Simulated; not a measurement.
# TePtSe: what a guessed cell relaxes into

Aim: relax a trial structure of TePtSe and see where it ends.

Computed with an electronic-structure code (DFT PBE, scalar-relativistic, plane waves, PAW, unless a step's input says otherwise).

1 further run of the same task is left out (it didn't finish).

## Step 1: The starting structure

The structure is tetragonal, space group P4/mmm (No. 123). The conventional cell has a = 4.142 Å, b = 4.142 Å, c = 4.529 Å, α = 90.00°, β = 90.00°, γ = 90.00°. Around Te (site symmetry 4/mmm) lie 2 Se at 2.26 Å. Pt (site symmetry 4/mmm) has 4 Se at 2.93 Å as nearest neighbours. Se (site symmetry 4/mmm) has 2 Te at 2.26 Å and 4 Pt at 2.93 Å as nearest neighbours.

Structure file:

```
CELL_PARAMETERS angstrom
4.14202 0.00000 0.00000
0.00000 4.14202 0.00000
0.00000 0.00000 4.52860
ATOMIC_POSITIONS crystal
Te 0.50000 0.50000 0.50000
Pt 0.00000 0.00000 0.00000
Se 0.50000 0.50000 0.00000
```

Recipe of the guess: random cell by space group and Wyckoff sites (P4/mmm, No. 123). The dimensions are guesses.

## Step 2: A first look at the guess

input.yaml

```yaml
crystal:
  lattice:
    - [4.14202135, 0.0, 0.0]
    - [0.0, 4.14202135, 0.0]
    - [0.0, 0.0, 4.528595]
  atoms:
    - { symbol: Te, position: [0.5, 0.5, 0.5] }
    - { symbol: Pt, position: [0.0, 0.0, 0.0] }
    - { symbol: Se, position: [0.5, 0.5, 0.0] }
basis:
  ecutwfc: 420
kpoints:
  mp_grid: { grid: [4, 4, 4] }
hamiltonian:
  xc: pbe
scf:
  occupations: { method: gaussian, width: 0.1 }
  lower_state_search: "off"
output:
  forces: true
  stress: true
  eigenvalues: true
```

On the command line:

```console
$ dft run input.yaml --threads 1 --pin off --max-ram 2560MiB --backend cpu --events-out ev --progress --plain --runs-dir out
```

Log, cut to the lines that bear on the results:

```text
[...]
SCF converged after 8 iterations
Free energy (F): -24967.083136 eV
[...]
E sigma→0 (E₀):  -24967.077035 eV
Entropy (-TS):   -0.012201 eV (-4.067 meV/atom)
Fermi energy:    10.751886 eV
[...]
--- Forces (eV/Å), atoms counted from 1 ---
  atom   1  Te     0.00000000    -0.00000000     0.00000000
  atom   2  Pt    -0.00000000     0.00000000     0.00000000
  atom   3  Se     0.00000000    -0.00000000     0.00000000
[...]
--- Stress (GPa, compression-positive) ---
      -11.328385       0.000000       0.000000
        0.000000     -11.328385       0.000000
        0.000000       0.000000      57.469501
  P = ⅓ Tr σ = 11.6042 GPa (116.042 kbar)
--- Band table (eV; the first three rows and the last of 18) ---
[...]
```

It took 9.6 s on 1 thread of Intel Xeon at 2.50GHz (Skylake/Cascade Lake), shared host; peak memory 0.39 GiB.

Read-out: pressure 11.6 GPa, largest force 0.00 eV/Å, gap on this mesh none (metal). A guess like this is first relaxed loosely on the coarse mesh.

## Step 3: Spin check on a coarse mesh

Edit input.yaml of step 2 so:

```diff
@@ -7,3 +7,3 @@
     - { symbol: Te, position: [0.5, 0.5, 0.5] }
-    - { symbol: Pt, position: [0.0, 0.0, 0.0] }
+    - { symbol: Pt, position: [0.0, 0.0, 0.0], spin: 1.0 }
     - { symbol: Se, position: [0.5, 0.5, 0.0] }
@@ -22 +22,4 @@
   eigenvalues: true
+  populations: true
+magnetization:
+  spin_polarized: true
```

On the command line:

```console
$ dft run input.yaml --threads 1 --pin off --max-ram 2560MiB --backend cpu --events-out ev --progress --plain --runs-dir out
```

Log, cut to the lines that bear on the results:

```text
[...]
SCF converged after 16 iterations
Magnetization: -0.0000 μB (25.0000 up, 25.0000 down)
Absolute magnetization: 0.0000 μB (∫|ρ↑−ρ↓|, with the PAW one-centre terms)
Spin contamination: 0.0000 ħ² per cell (⟨S²⟩ above its minimum at these occupations)
Per-site moments (μB) at R_I (Å): [(-4.855423483356789e-7, 0.93402271875), (2.919313512002698e-7, 1.2081511960668392), (-2.7931038761241753e-7, 0.93402271875)]
[...]
--- Stress (GPa, compression-positive) ---
      -11.328499       0.000000       0.000000
        0.000000     -11.328499       0.000000
        0.000000       0.000000      57.469412
  P = ⅓ Tr σ = 11.6041 GPa (116.041 kbar)
--- Band table (eV; the first three rows and the last of 36) ---
[...]
--- Löwdin populations: 3 sites ---
  site symbol       q [e]    m [muB]
     0     Te     15.6637    -0.0000
     1     Pt     18.1544    -0.0000
     2     Se     15.9109    -0.0000
  spilling = 0.005422 (of n_electrons = 50.000000)
```

Run time: 41 s. Hardware: 1 thread of Intel Xeon at 2.50GHz (Skylake/Cascade Lake), shared host; peak memory 0.42 GiB.

Per atom:

| atom | Löwdin electrons |
| --- | --- |
| Te1 | 15.66 |
| Pt2 | 18.15 |
| Se3 | 15.91 |

The Löwdin counts miss 0.27 of the 50 electrons, which the atomic orbitals do not span, so they are no charges.

The same cell is solved with trial moments on Pt. The largest site moment that stays is 0.00 μB and the cell's total 0.00 μB. The workflow keeps spin only above 0.25 μB on a site, so the next run goes without spin.

## Step 4: A loose first relaxation

Edit input.yaml of step 3 so:

```diff
@@ -7,3 +7,3 @@
     - { symbol: Te, position: [0.5, 0.5, 0.5] }
-    - { symbol: Pt, position: [0.0, 0.0, 0.0], spin: 1.0 }
+    - { symbol: Pt, position: [0.0, 0.0, 0.0] }
     - { symbol: Se, position: [0.5, 0.5, 0.0] }
@@ -22,4 +22,6 @@
   eigenvalues: true
-  populations: true
-magnetization:
-  spin_polarized: true
+relax:
+  adjacent_minimum: "off"
+  f_tol: 0.04
+  max_steps: 70
+  cell: { stress_tol: 0.4 }
```

On the command line:

```console
$ dft run input.yaml --threads 1 --pin off --max-ram 2560MiB --backend cpu --events-out ev --progress --plain --runs-dir out
```

Log:

```text
Warning: RAYON_NUM_THREADS=1 ignored (pool sized by the plan → 1); use --threads N
Engine: dft, x86_64-unknown-linux-gnu
Pseudopotentials: kind: paw
Pseudopotential: Te, paw, valence charge 16, recommended cutoff 420 eV (normal), Te.paw
Pseudopotential: Pt, paw, valence charge 18, recommended cutoff 420 eV (normal), Pt.paw
Pseudopotential: Se, paw, valence charge 16, recommended cutoff 420 eV (normal), Se.paw
Functional definition: PBE
  parameter kappa = 0.804
  parameter beta = 0.06672455060314922
  exchange = pbe_x(kappa = kappa, mu = beta*pi^2/3)
  correlation = pbe_c(beta = beta)
Crystal: 3 atoms, lattice volume = 77.694 Å³
Basis set: ecut = 420 eV, 1519 PW (Γ), exchange–correlation on 60×60×64 points (8 copies of the dense FFT grid, shifted against one another)
Bands: 30, of which v1, the nominal top of the filled ones, is band 25 counted from 1 (24 counted from 0)
Symmetry: 16 space group operations
Space group: P4/mmm (ITA 123), of the structure as read, at distance tolerance 4.3e-5 Å
k-points: 18 of 64
Non-local potential: Te, projectors of the file, l = 0: 2, l = 1: 2, l = 2: 2, l = 3: 2
Non-local potential: Pt, projectors of the file, l = 0: 3, l = 1: 2, l = 2: 2, l = 3: 1
Non-local potential: Se, projectors of the file, l = 0: 2, l = 1: 2, l = 2: 3, l = 3: 1
PAW form: soft (Blöchl's): semilocal exchange-correlation on the pseudo side does not see the compensation charge
PAW one-centre angular grid: Te, 590 points (default); XC on 64 Gauss nodes
PAW one-centre angular grid: Pt, 590 points (default); XC on 64 Gauss nodes
PAW one-centre angular grid: Se, 590 points (default); XC on 64 Gauss nodes
Initial density: superposition of atomic densities (neutral atoms: chi_scale 0, normalization atom), corrected by the library's trained network
Initial wavefunctions: pseudopotential atomic-orbital guess
Functional: x = pbe(κ = 0.804, μ = 0.2195149727645171), c = pbe(β = 0.06672455060314922)
SCF iter   1: F=—  HF=-24967.193134 eV  |F-HF|=—  |Δ(HF+E_count)|=         —  Δρ=1.73e-2  dr2=5.47e-1  ethr=1.77e-3  ⟨swp⟩=7.0  Hψ=2367  notcnv=0
preconditioner: auto → LDOS  [metal: Δε(μ)=0.050 eV  Ē_g=8.131 eV  σ=0.100 eV  W_gap=0.28  n_scr=18 (ndim 8)  ℏωp=19.8 eV  f_vac=0.011  D(μ)=2.03/eV (n_scr^D=18)  β→1.0]
SCF iter   2: F=—  HF=-24967.090007 eV  |F-HF|=—  |Δ(HF+E_count)|=   1.03e-1  Δρ=8.94e-3  dr2=6.61e-2  ethr=1.09e-3  ⟨swp⟩=2.9  Hψ=915  notcnv=0  defer=10
SCF iter   3: F=—  HF=-24967.085606 eV  |F-HF|=—  |Δ(HF+E_count)|=   4.40e-3  Δρ=3.16e-3  dr2=1.62e-2  ethr=1.32e-4  ⟨swp⟩=2.2  Hψ=875  notcnv=0  defer=10
SCF iter   4: F=—  HF=-24967.083444 eV  |F-HF|=—  |Δ(HF+E_count)|=   2.16e-3  Δρ=1.02e-3  dr2=2.03e-3  ethr=3.24e-5  ⟨swp⟩=1.4  Hψ=597  notcnv=0  defer=9
SCF iter   5: F=—  HF=-24967.083162 eV  |F-HF|=—  |Δ(HF+E_count)|=   2.83e-4  Δρ=2.31e-4  dr2=7.30e-5  ethr=4.07e-6  ⟨swp⟩=1.9  Hψ=642  notcnv=0  defer=9
SCF iter   6: F=—  HF=-24967.083137 eV  |F-HF|=—  |Δ(HF+E_count)|=   2.45e-5  Δρ=5.39e-5  dr2=4.35e-6  ethr=1.46e-7  ⟨swp⟩=2.0  Hψ=697  notcnv=0  defer=9
SCF iter   7: F=—  HF=-24967.083136 eV  |F-HF|=—  |Δ(HF+E_count)|=   1.18e-6  Δρ=2.06e-5  dr2=5.62e-7  ethr=8.69e-9  ⟨swp⟩=2.1  Hψ=894  notcnv=0  defer=9
SCF iter   8: F=-24967.083136 eV  HF=-24967.083136 eV  |F-HF|=3.35e-9  |Δ(HF+E_count)|=   8.43e-8  Δρ=3.72e-6  dr2=1.07e-8  ethr=2.00e-10  ⟨swp⟩=8.3  Hψ=2450  notcnv=0
SCF 1 converged in 8 iterations: F = -24967.083136 eV  dr2 = 1.07e-8
relax step   1: F+E_penalty+E_count = -24967.08313575 eV  Δ(F+E_penalty+E_count) = +0.000e0 eV  max|allowed force component| = 1.167e-29 eV/Å  Δτ_max = 0.0000 Å  P = +11.604 GPa  Ω = 77.694 Å³  (8 SCF iters, dr2 threshold 1.00e-7 eV, accepted)
Crystal: 3 atoms, lattice volume = 79.478 Å³
Basis set: ecut = 420 eV, 1575 PW (Γ), exchange–correlation on 60×60×64 points (8 copies of the dense FFT grid, shifted against one another)
Initial density: handed on by an earlier stage of this run
Initial wavefunctions: those handed on with the density
iter 1 solved again at ethr=3.95e-4 eV; its pass at ethr=3.10e-3 eV (dr2=1.98e-1 eV) is discarded
SCF iter   1: F=—  HF=-24968.361799 eV  |F-HF|=—  |Δ(HF+E_count)|=         —  Δρ=1.10e-2  dr2=1.95e-1  ethr=3.95e-4  ⟨swp⟩=1.0  Hψ=2730  notcnv=0
preconditioner: auto → LDOS  [metal: Δε(μ)=0.062 eV  Ē_g=7.881 eV  σ=0.100 eV  W_gap=0.34  n_scr=18 (ndim 8)  ℏωp=19.5 eV  f_vac=0.019  D(μ)=3.22/eV (n_scr^D=28)  β→1.0]
SCF iter   2: F=—  HF=-24968.340170 eV  |F-HF|=—  |Δ(HF+E_count)|=   2.16e-2  Δρ=3.21e-3  dr2=1.14e-2  ethr=3.90e-4  ⟨swp⟩=1.9  Hψ=593  notcnv=0
SCF iter   3: F=—  HF=-24968.339499 eV  |F-HF|=—  |Δ(HF+E_count)|=   6.71e-4  Δρ=1.50e-3  dr2=2.60e-3  ethr=2.27e-5  ⟨swp⟩=2.4  Hψ=903  notcnv=0
SCF iter   4: F=—  HF=-24968.339099 eV  |F-HF|=—  |Δ(HF+E_count)|=   4.01e-4  Δρ=2.81e-4  dr2=7.64e-5  ethr=5.21e-6  ⟨swp⟩=2.0  Hψ=631  notcnv=0
SCF iter   5: F=—  HF=-24968.339068 eV  |F-HF|=—  |Δ(HF+E_count)|=   3.03e-5  Δρ=1.04e-4  dr2=1.79e-5  ethr=1.53e-7  ⟨swp⟩=2.0  Hψ=942  notcnv=0
SCF iter   6: F=—  HF=-24968.339065 eV  |F-HF|=—  |Δ(HF+E_count)|=   3.05e-6  Δρ=4.74e-5  dr2=3.55e-6  ethr=3.58e-8  ⟨swp⟩=2.0  Hψ=867  notcnv=0
SCF iter   7: F=-24968.339064 eV  HF=-24968.339064 eV  |F-HF|=4.63e-8  |Δ(HF+E_count)|=   1.45e-6  Δρ=1.04e-5  dr2=1.02e-7  ethr=6.00e-10  ⟨swp⟩=4.8  Hψ=2694  notcnv=0
SCF 2 converged in 7 iterations: F = -24968.339064 eV  dr2 = 1.02e-7
relax step   2: F+E_penalty+E_count = -24968.33906379 eV  Δ(F+E_penalty+E_count) = -1.256e0 eV  max|allowed force component| = 1.551e-29 eV/Å  Δτ_max = 0.0000 Å  P = +4.847 GPa  Ω = 79.478 Å³  energy of the carried Pulay correction = -4.541e-4 eV  (7 SCF iters, dr2 threshold 3.00e-7 eV, accepted)
Crystal: 3 atoms, lattice volume = 77.724 Å³
Basis set: ecut = 420 eV, 1537 PW (Γ), exchange–correlation on 60×60×64 points (8 copies of the dense FFT grid, shifted against one another)
iter 1 solved again at ethr=2.47e-4 eV; its pass at ethr=3.10e-3 eV (dr2=1.24e-1 eV) is discarded
SCF iter   1: F=—  HF=-24969.455097 eV  |F-HF|=—  |Δ(HF+E_count)|=         —  Δρ=1.18e-2  dr2=1.21e-1  ethr=2.47e-4  ⟨swp⟩=1.5  Hψ=3107  notcnv=0
preconditioner: auto → LDOS  [metal: Δε(μ)=0.074 eV  Ē_g=7.967 eV  σ=0.100 eV  W_gap=0.36  n_scr=20 (ndim 8)  ℏωp=19.8 eV  f_vac=0.021  D(μ)=3.40/eV (n_scr^D=28)  β→1.0]
SCF iter   2: F=—  HF=-24969.441340 eV  |F-HF|=—  |Δ(HF+E_count)|=   1.38e-2  Δρ=5.26e-3  dr2=1.42e-2  ethr=2.42e-4  ⟨swp⟩=2.1  Hψ=786  notcnv=0
SCF iter   3: F=—  HF=-24969.438001 eV  |F-HF|=—  |Δ(HF+E_count)|=   3.34e-3  Δρ=1.70e-3  dr2=2.66e-3  ethr=2.83e-5  ⟨swp⟩=2.0  Hψ=1053  notcnv=0
SCF iter   4: F=—  HF=-24969.437654 eV  |F-HF|=—  |Δ(HF+E_count)|=   3.47e-4  Δρ=4.56e-4  dr2=2.68e-4  ethr=5.32e-6  ⟨swp⟩=1.3  Hψ=572  notcnv=0
SCF iter   5: F=—  HF=-24969.437657 eV  |F-HF|=—  |Δ(HF+E_count)|=   2.41e-6  Δρ=6.68e-5  dr2=5.16e-6  ethr=5.37e-7  ⟨swp⟩=2.0  Hψ=713  notcnv=0
SCF iter   6: F=—  HF=-24969.437656 eV  |F-HF|=—  |Δ(HF+E_count)|=   5.27e-7  Δρ=1.84e-5  dr2=3.00e-7  ethr=6.00e-10  ⟨swp⟩=6.2  Hψ=3156  notcnv=0
SCF iter   7: F=-24969.437656 eV  HF=-24969.437656 eV  |F-HF|=8.00e-9  |Δ(HF+E_count)|=   5.22e-8  Δρ=7.18e-6  dr2=5.01e-8  ethr=6.00e-10  ⟨swp⟩=5.2  Hψ=2168  notcnv=0
SCF 3 converged in 7 iterations: F = -24969.437656 eV  dr2 = 5.01e-8
relax step   3: F+E_penalty+E_count = -24969.43765602 eV  Δ(F+E_penalty+E_count) = -1.099e0 eV  max|allowed force component| = 1.262e-29 eV/Å  Δτ_max = 0.0000 Å  P = +1.262 GPa  Ω = 77.724 Å³  energy of the carried Pulay correction = -3.203e-4 eV  (7 SCF iters, dr2 threshold 3.00e-7 eV, accepted)
[... from here on, the SCF cycles and remarks between the steps are left out ...]
relax step   4: F+E_penalty+E_count = -24970.40917872 eV  Δ(F+E_penalty+E_count) = -9.715e-1 eV  max|allowed force component| = 1.578e-30 eV/Å  Δτ_max = 0.0000 Å  P = +0.185 GPa  Ω = 73.924 Å³  energy of the carried Pulay correction = +1.824e-4 eV  (7 SCF iters, dr2 threshold 3.00e-7 eV, accepted)
relax step   5: F+E_penalty+E_count = -24971.03501885 eV  Δ(F+E_penalty+E_count) = -6.258e-1 eV  max|allowed force component| = 1.525e-29 eV/Å  Δτ_max = 0.0000 Å  P = +3.846 GPa  Ω = 69.461 Å³  energy of the carried Pulay correction = +8.493e-4 eV  (8 SCF iters, dr2 threshold 3.00e-7 eV, accepted)
relax step   6: F+E_penalty+E_count = -24971.25020684 eV  Δ(F+E_penalty+E_count) = -2.152e-1 eV  max|allowed force component| = 2.630e-31 eV/Å  Δτ_max = 0.0000 Å  P = +2.808 GPa  Ω = 69.853 Å³  energy of the carried Pulay correction = +6.125e-4 eV  (6 SCF iters, dr2 threshold 3.00e-7 eV, accepted)
relax step   7: F+E_penalty+E_count = -24971.27437075 eV  Δ(F+E_penalty+E_count) = -2.416e-2 eV  max|allowed force component| = 1.315e-30 eV/Å  Δτ_max = 0.0000 Å  P = -0.659 GPa  Ω = 72.090 Å³  energy of the carried Pulay correction = +1.099e-4 eV  (6 SCF iters, dr2 threshold 3.00e-7 eV, accepted)
relax step   8: F+E_penalty+E_count = -24971.27543017 eV  Δ(F+E_penalty+E_count) = -1.059e-3 eV  max|allowed force component| = 1.052e-30 eV/Å  Δτ_max = 0.0000 Å  P = +0.065 GPa  Ω = 71.591 Å³  energy of the carried Pulay correction = +2.057e-4 eV  (5 SCF iters, dr2 threshold 3.00e-7 eV, accepted)
relax step   9: F+E_penalty+E_count = -24971.38072656 eV  Δ(F+E_penalty+E_count) = -1.053e-1 eV  max|allowed force component| = 2.367e-30 eV/Å  Δτ_max = 0.0000 Å  P = +2.094 GPa  Ω = 71.591 Å³  stress off target by 5.61e0 GPa  SCF on the basis re-selected at this cell (its energy is not comparable with the rows above)  (7 SCF iters)
relax step  10: F+E_penalty+E_count = -24971.42001439 eV  Δ(F+E_penalty+E_count) = -3.929e-2 eV  max|allowed force component| = 2.472e-29 eV/Å  Δτ_max = 0.0000 Å  P = +0.564 GPa  Ω = 73.401 Å³  energy of the carried Pulay correction = -3.065e-4 eV  (6 SCF iters, dr2 threshold 3.00e-7 eV, accepted)
relax step  11: F+E_penalty+E_count = -24971.42323097 eV  Δ(F+E_penalty+E_count) = -3.217e-3 eV  max|allowed force component| = 1.052e-30 eV/Å  Δτ_max = 0.0000 Å  P = -0.101 GPa  Ω = 74.311 Å³  energy of the carried Pulay correction = -4.605e-4 eV  (5 SCF iters, dr2 threshold 3.00e-7 eV, accepted)
iter 1 solved again at ethr=1.27e-7 eV; its pass at ethr=3.10e-3 eV (dr2=6.35e-5 eV) is discarded
SCF iter   1: F=—  HF=-24971.422267 eV  |F-HF|=—  |Δ(HF+E_count)|=         —  Δρ=4.32e-4  dr2=3.32e-6  ethr=1.27e-7  ⟨swp⟩=3.8  Hψ=3556  notcnv=0
preconditioner: auto → Resta (q_TF=auto, 2.554 Å⁻¹)  ε∞=6.6  [insulator: Δε(μ)=0.165 eV  Ē_g=8.565 eV  σ=0.100 eV  W_gap=0.74  n_scr=20 (ndim 8)  ℏωp=20.2 eV  f_vac=0.012  D(μ)=0.29/eV (n_scr^D=0)  ε∞_Penn≈6.6]
SCF iter   2: F=—  HF=-24971.423299 eV  |F-HF|=—  |Δ(HF+E_count)|=   1.03e-3  Δρ=2.19e-4  dr2=8.48e-7  ethr=6.64e-9  ⟨swp⟩=2.0  Hψ=911  notcnv=0
SCF iter   3: F=—  HF=-24971.423673 eV  |F-HF|=—  |Δ(HF+E_count)|=   3.74e-4  Δρ=2.52e-5  dr2=6.92e-8  ethr=1.70e-9  ⟨swp⟩=2.0  Hψ=699  notcnv=0
SCF iter   4: F=-24971.423678 eV  HF=-24971.423678 eV  |F-HF|=5.48e-8  |Δ(HF+E_count)|=   4.43e-6  Δρ=3.16e-6  dr2=1.91e-9  ethr=3.84e-12  ⟨swp⟩=4.3  Hψ=2653  notcnv=0
SCF 12 converged in 4 iterations: F = -24971.423678 eV  dr2 = 1.91e-9
relax step  12: F+E_penalty+E_count = -24971.42367757 eV  Δ(F+E_penalty+E_count) = -4.466e-4 eV  max|allowed force component| = 8.415e-30 eV/Å  Δτ_max = 0.0000 Å  P = -0.104 GPa  Ω = 74.311 Å³  stress off target by 1.24e-1 GPa  SCF on the basis re-selected at this cell (its energy is not comparable with the rows above)  (4 SCF iters)
basis re-selected at this cell: Δ(F+E_penalty+E_count) = -4.466e-4 eV, ΔP = -0.003 GPa vs the last step (what re-selecting the basis moved, of the pressure what is left beyond the Pulay correction that the steps carried, after the strain that the cell walked since its last selection, with what the two solves' SCF thresholds leave and, on support functions, any second-order correction that the steps lacked; it is no measure of the basis error at this ecutwfc). This SCF's stress stands 1.24e-1 GPa from its target on what of the cell is left free (relax.cell.stress_tol is 4.00e-1 GPa) and its largest allowed force component is 8.41e-30 eV/Å (relax.f_tol is 4.00e-2 eV/Å): within both
SCF converged after 4 iterations
Free energy (F): -24971.423678 eV
Harris-Foulkes:  -24971.423678 eV  (|F-HF|=5.48e-8)
Internal energy: -24971.422230 eV  (E = F + TS)
E sigma→0 (E₀):  -24971.422954 eV
Entropy (-TS):   -0.001448 eV (-0.483 meV/atom)
Fermi energy:    11.016644 eV
--- Per-component energies (eV) ---
  E_band       = -909.863999
  E_kinetic    = 937.067838
  E_local      = -6361.031218  (includes V_loc(G=0)·N_el)
  E_nonlocal   = -701.914866
  E_hartree    = 3087.020517
  E_xc         = -488.899534
  E_vxc        = -503.312696  (∫ρ·V_xc dr)
  E_paw        = -16030.531827  (= ΣΔE_a)
  E_vpaw       = -454.712590  (= ΣTr[D̂ρ^β])
  E_aug_tail   = -0.000551  (compensation charges beyond the density's cutoff)
  E_ewald      = -5413.132590
  E_smearing   = -0.001448  (= −TS)
  E_closure    = 0.000000  (closes the sum)
  Σ components = -24971.423678   (vs F -24971.423678, Δ=0.00e0)
--- Forces (eV/Å), atoms counted from 1 ---
  atom   1  Te     0.00000000     0.00000000     0.00000000
  atom   2  Pt     0.00000000     0.00000000     0.00000000
  atom   3  Se     0.00000000     0.00000000     0.00000000
  max |Σ_I F_I| component: 1.42e-29 eV/Å
--- Stress (GPa, compression-positive) ---
       -0.093768       0.000000       0.000000
        0.000000      -0.093768       0.000000
        0.000000       0.000000      -0.124311
  P = ⅓ Tr σ = -0.1039 GPa (-1.039 kbar)
--- Band table (eV; the first three rows and the last of 18) ---
  k-point 0: bands = ["-86.5032", "-40.9852", "-40.9852", "-40.3868", "-37.8745", "-37.8608", "-37.8608", "-37.8458", "-37.8385", "-25.6744", "-25.6462", "-25.6462", "-25.5818", "-25.5694", "-4.1263", "0.1325", "5.2970", "7.0117", "8.0247", "8.7380", "8.7380", "9.1961", "9.1961", "9.4542", "12.5129", "12.6312", "12.6312", "13.3687", "18.1315", "18.1679"]
  k-point 1: bands = ["-86.5032", "-40.9852", "-40.9852", "-40.3868", "-37.8745", "-37.8608", "-37.8608", "-37.8458", "-37.8385", "-25.6744", "-25.6462", "-25.6462", "-25.5818", "-25.5694", "-4.0796", "-0.1395", "6.1558", "7.0129", "8.0247", "8.7784", "8.7784", "9.1677", "9.1677", "9.2523", "12.0665", "12.5726", "12.5726", "12.6207", "16.9428", "18.0467"]
  k-point 2: bands = ["-86.5032", "-40.9851", "-40.9851", "-40.3868", "-37.8745", "-37.8608", "-37.8608", "-37.8458", "-37.8385", "-25.6744", "-25.6461", "-25.6461", "-25.5818", "-25.5694", "-4.0300", "-0.3823", "7.0142", "7.9655", "8.0248", "8.0435", "8.8269", "8.8269", "9.1315", "9.1315", "11.0814", "12.5149", "12.5149", "12.6725", "16.2907", "17.9663"]
  k-point 17: bands = ["-86.5027", "-40.9998", "-40.9998", "-40.3846", "-37.8737", "-37.8611", "-37.8611", "-37.8461", "-37.8358", "-25.6651", "-25.6502", "-25.6502", "-25.5781", "-25.5543", "-2.9970", "1.4675", "6.1208", "6.1208", "7.7041", "7.7041", "9.3252", "9.3593", "9.5261", "9.5868", "9.5868", "9.7930", "10.9160", "11.5539", "14.4906", "18.5753"]
--- Relaxed structure (10 steps of the walk, 10 accepted, 2 SCFs on fresh bases) ---
  F+E_penalty+E_count = -24971.42367757 eV   max|allowed force component| = 8.415e-30 eV/Å   (the final SCF, on the basis selected at the relaxed cell)
  cell:  # Å, volume = 74.3110 Å³
    - [3.5289541845089984, -5.234575487401119e-33, 0.0]
    - [-4.39330442692594e-33, 3.5289541845089984, 0.0]
    - [0.0, 0.0, 5.967067735816301]
  atoms:
    - { symbol: Te, position: [0.49999999999999994, 0.49999999999999994, 0.4999999999999999] }
    - { symbol: Pt, position: [1.5308403132487794e-34, 1.725487400738314e-36, 0.0] }
    - { symbol: Se, position: [0.49999999999999994, 0.49999999999999994, 0.0] }
```

Wall time 2.1 min (1 thread of Intel Xeon at 2.50GHz (Skylake/Cascade Lake), shared host); peak memory 0.41 GiB.

The steps of the relaxation:

```
step  E - E(step 1) (eV/cell)  largest force component (eV/Å)  pressure (GPa)  volume (Å³)
   1                   0.0000                          0.0000           11.60        77.69
   2                  -1.2559                          0.0000            4.85        79.48
   3                  -2.3545                          0.0000            1.26        77.72
   4                  -3.3260                          0.0000            0.19        73.92
   5                  -3.9519                          0.0000            3.85        69.46
   6                  -4.1671                          0.0000            2.81        69.85
   7                  -4.1912                          0.0000           -0.66        72.09
   8                  -4.1923                          0.0000            0.07        71.59
   9                  -4.2976                          0.0000            2.09        71.59
  10                  -4.3369                          0.0000            0.56        73.40
  11                  -4.3401                          0.0000           -0.10        74.31
  12                  -4.3405                          0.0000           -0.10        74.31
```

Step 1 is the start. Steps 9, 12 each repeat the geometry before them on a plane-wave basis chosen anew, so the energy can jump there without any move.

|  | before | after | change |
| --- | --- | --- | --- |
| a (Å) | 4.142 | 3.529 | -14.8 % |
| b (Å) | 4.142 | 3.529 | -14.8 % |
| c (Å) | 4.529 | 5.967 | +31.8 % |
| volume (Å³/atom) | 25.90 | 24.77 | -4.4 % |
| shortest distance (Å) | 2.264 | 2.495 | +10.2 % |
| space group (0.01 Å) | P4/mmm | P4/mmm | same |

Forces and stress were held to the start's 16 operations: a distortion of lower symmetry was not tested.

[end of part 1 of 2]
